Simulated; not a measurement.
# CaOs4: what a guessed cell relaxes into, part 2 of 2

The task: take a trial cell of CaOs4 to zero force and stress.

DFT PBE, scalar-relativistic, plane waves, PAW. Earlier steps stand in the parts before.

### Step 4. Full relaxation

The end of the coarse run is made exact in the group found at a tolerance of 0.06 Å and reduced to its primitive cell.

Contents of input.yaml:

```yaml
crystal:
  lattice:
    - [4.4818704243, 0.0, 0.0]
    - [0.0, 4.4818704243, 0.0]
    - [0.0, 0.0, 4.4818704243]
  atoms:
    - { symbol: Ca, position: [0.0, 0.0, 0.0] }
    - { symbol: Os, position: [0.5, 0.0, 0.0] }
    - { symbol: Os, position: [0.0, 0.5, 0.0] }
    - { symbol: Os, position: [0.0, 0.0, 0.5] }
    - { symbol: Os, position: [0.5, 0.5, 0.5] }
basis:
  ecutwfc: 420
kpoints:
  mp_grid: { grid: [8, 8, 8] }
hamiltonian:
  xc: pbe
scf:
  occupations: { method: gaussian, width: 0.1 }
output:
  forces: true
  stress: true
  eigenvalues: true
relax:
  adjacent_minimum: "off"
  f_tol: 0.01
  max_steps: 80
  cell: { stress_tol: 0.05 }
```

Started as:

```sh
$ dft run input.yaml --threads 1 --pin off --max-ram 2048MiB --backend cpu --events-out ev --progress --plain --runs-dir out
```

Standard output (excerpt; [...] marks lines left out):

```text
Warning: RAYON_NUM_THREADS=1 ignored (pool sized by the plan → 1); use --threads N
[...]
Pseudopotentials: kind: paw
Pseudopotential: Ca, paw, valence charge 10, recommended cutoff 420 eV (normal), Ca.paw
Pseudopotential: Os, paw, valence charge 16, recommended cutoff 420 eV (normal), Os.paw
Functional definition: PBE
[...]
Crystal: 5 atoms, lattice volume = 90.028 Å³
Basis set: ecut = 420 eV, 1791 PW (Γ), exchange–correlation on 60×60×60 points (8 copies of the dense FFT grid, shifted against one another)
Bands: 45, of which v1, the nominal top of the filled ones, is band 37 counted from 1 (36 counted from 0)
Symmetry: 48 space group operations
Space group: Pm-3m (ITA 221), of the structure as read, at distance tolerance 4.5e-5 Å
k-points: 35 of 512
[...]
SCF iter   1: F=—  HF=-47338.412542 eV  |F-HF|=—  |Δ(HF+E_count)|=         —  Δρ=6.44e-2  dr2=1.03e1  ethr=1.77e-3  ⟨swp⟩=6.2  Hψ=6006  notcnv=0
[...]
--- Stress (GPa, compression-positive) ---
       -0.007254      -0.000000       0.000000
       -0.000000      -0.007254       0.000000
        0.000000       0.000000      -0.007254
  P = ⅓ Tr σ = -0.0073 GPa (-0.073 kbar)
--- Band table (eV; the first three rows and the last of 35) ---
[...]
--- Relaxed structure (2 steps of the walk, 2 accepted, 1 SCFs on fresh bases) ---
  F+E_penalty+E_count = -47337.69639869 eV   max|allowed force component| = 5.049e-30 eV/Å   (the final SCF, on the basis selected at the relaxed cell)
  cell:  # Å, volume = 90.1338 Å³
    - [4.483625171316442, 4.137740114894452e-36, 0.0]
    - [4.137740114894452e-36, 4.483625171316442, 0.0]
    - [0.0, 0.0, 4.483625171316442]
  atoms:
    - { symbol: Ca, position: [-2.238102438801212e-38, -1.678576829100909e-38, -5.595256097003031e-38] }
    - { symbol: Os, position: [0.5, -1.2869089023106964e-37, -5.595256097003031e-38] }
    - { symbol: Os, position: [-2.2381024388012087e-38, 0.5, -1.1190512194006062e-37] }
    - { symbol: Os, position: [-2.238102438801212e-38, -4.476204877602424e-38, 0.5] }
    - { symbol: Os, position: [0.5, 0.5, 0.5] }
```

It took 16 s on 1 thread of Intel Xeon Platinum 8488C (Sapphire Rapids), shared host; peak memory 0.47 GiB.

Step by step:

| step | E - E(step 1) (eV/cell) | largest force component (eV/Å) | pressure (GPa) | volume (Å³) |
| --- | --- | --- | --- | --- |
| 1 | 0.0000 | 0.0000 | 0.15 | 90.03 |
| 2 | 0.0000 | 0.0000 | -0.01 | 90.13 |
| 3 | 0.0000 | 0.0000 | -0.01 | 90.13 |

Step 1 is the start. Step 3 repeats the geometry before it on a plane-wave basis chosen anew for that cell, so its energy need not be comparable with the rows above.

|  | before | after | change |
| --- | --- | --- | --- |
| a (Å) | 4.482 | 4.484 | 0.0 % |
| b (Å) | 4.482 | 4.484 | 0.0 % |
| c (Å) | 4.482 | 4.484 | 0.0 % |
| volume (Å³/atom) | 18.01 | 18.03 | +0.1 % |
| shortest distance (Å) | 2.241 | 2.242 | 0.0 % |
| space group (0.01 Å) | Pm-3m | Pm-3m | same |

The run keeps the 48 symmetry operations of the start, so it could not have lowered the symmetry.

### Step 5. A further run, with the input changed

Contents of input.yaml:

```yaml
crystal:
  lattice:
    - [4.4836251713, 0.0, 0.0]
    - [0.0, 4.4836251713, 0.0]
    - [0.0, 0.0, 4.4836251713]
  atoms:
    - { symbol: Ca, position: [0.0, 0.0, 0.0] }
    - { symbol: Os, position: [0.5, 0.0, 0.0] }
    - { symbol: Os, position: [0.0, 0.5, 0.0] }
    - { symbol: Os, position: [0.0, 0.0, 0.5] }
    - { symbol: Os, position: [0.5, 0.5, 0.5] }
basis:
  ecutwfc: 420
kpoints:
  mp_grid: { grid: [1, 1, 1] }
hamiltonian:
  xc: pbe
scf:
  occupations: { method: gaussian, width: 0.1 }
  max_iter: 100
output:
  forces: true
  eigenvalues: true
  stress: true
```

Started as:

```sh
$ dft run input.yaml --threads 1 --pin off --max-ram 2048MiB --backend cpu --events-out ev --progress --plain --runs-dir out
```

Standard output (excerpt; [...] marks lines left out):

```text
Warning: RAYON_NUM_THREADS=1 ignored (pool sized by the plan → 1); use --threads N
[...]
[... 4 set-up lines as earlier in the session ...]
[...]
Crystal: 5 atoms, lattice volume = 90.134 Å³
Basis set: ecut = 420 eV, 1791 PW (Γ), exchange–correlation on 60×60×60 points (8 copies of the dense FFT grid, shifted against one another)
Bands: 45, of which v1, the nominal top of the filled ones, is band 37 counted from 1 (36 counted from 0)
[... 2 set-up lines as earlier in the session ...]
k-points: 1
[...]
SCF iter   1: F=—  HF=-47338.646752 eV  |F-HF|=—  |Δ(HF+E_count)|=         —  Δρ=9.31e-2  dr2=1.23e1  ethr=1.77e-3  ⟨swp⟩=9.0  Hψ=178  notcnv=0
[...]
SCF iter  13: F=-47336.159871 eV  HF=-47336.159871 eV  |F-HF|=2.29e-8  |Δ(HF+E_count)|=   6.00e-9  Δρ=4.09e-6  dr2=2.57e-8  ethr=1.35e-10  ⟨swp⟩=4.0  Hψ=134  notcnv=0
[...]
SCF converged after 13 iterations
Free energy (F): -47336.159871 eV
[...]
E sigma→0 (E₀):  -47335.977622 eV
Entropy (-TS):   -0.364498 eV (-72.900 meV/atom)
Fermi energy:    19.044441 eV
[...]
--- Forces (eV/Å), atoms counted from 1 ---
  atom   1  Ca    -0.00000000     0.00000000     0.00000000
  atom   2  Os    -0.00000000    -0.00000000     0.00000000
  atom   3  Os    -0.00000000    -0.00000000     0.00000000
  atom   4  Os    -0.00000000    -0.00000000    -0.00000000
  atom   5  Os     0.00000000    -0.00000000    -0.00000000
[...]
--- Stress (GPa, compression-positive) ---
       17.009331       0.000000       0.000000
        0.000000      17.009331       0.000000
        0.000000       0.000000      17.009331
  P = ⅓ Tr σ = 17.0093 GPa (170.093 kbar)
--- Band table (eV) ---
[...]
```

Wall time 0.65 s (1 thread of Intel Xeon Platinum 8488C (Sapphire Rapids), shared host); peak memory 0.34 GiB.

### Step 6. Checking the result

The program finished normally. It gives a pressure of 17 GPa, far from the sound run.

Look at the input: kpoints.mp_grid.grid is [1, 1, 1]. One k-point can't sample the Brillouin zone of so small a cell.

To undo it: set kpoints.mp_grid.grid to [8, 8, 8].

```
    run     ending    energy change  pressure (GPa)  gap (eV)  force (eV/Å)  cycles    time
 step 4  converged                0             0.0      0.00          0.00       -    16 s
altered  converged  +307.3 meV/atom            17.0      0.00          0.00      13  0.65 s
```

Changing the k-point mesh moves the energy by +307.3 meV/atom, and the pressure goes from 0.0 to 17.0 GPa. Sampling errors of the energy have no fixed sign.

### Step 7. Summary of results

What follows sums up all 2 parts. Changes of volume or cell count from the first structure of part 1.

| quantity | value |
| --- | --- |
| symmetry at the end (tolerance 0.05 Å) | space group Pm-3m (No. 221) |
| conventional cell | a = 4.484 Å, b = 4.484 Å, c = 4.484 Å, α = 90.00°, β = 90.00°, γ = 90.00° |
| volume | 18.03 Å³/atom |
| energy over the elements | +3.47 eV/atom |
| gap on the mesh | none (metal) |

What this shows: The space group Pm-3m (No. 221) is kept, and the volume per atom grows by 6.0 % from the first guess. The formation energy is positive, so the separate elements lie lower. No finished test with a distortion of lower symmetry is shown, so the end may be a saddle point. Spin-orbit coupling is left out for Os.
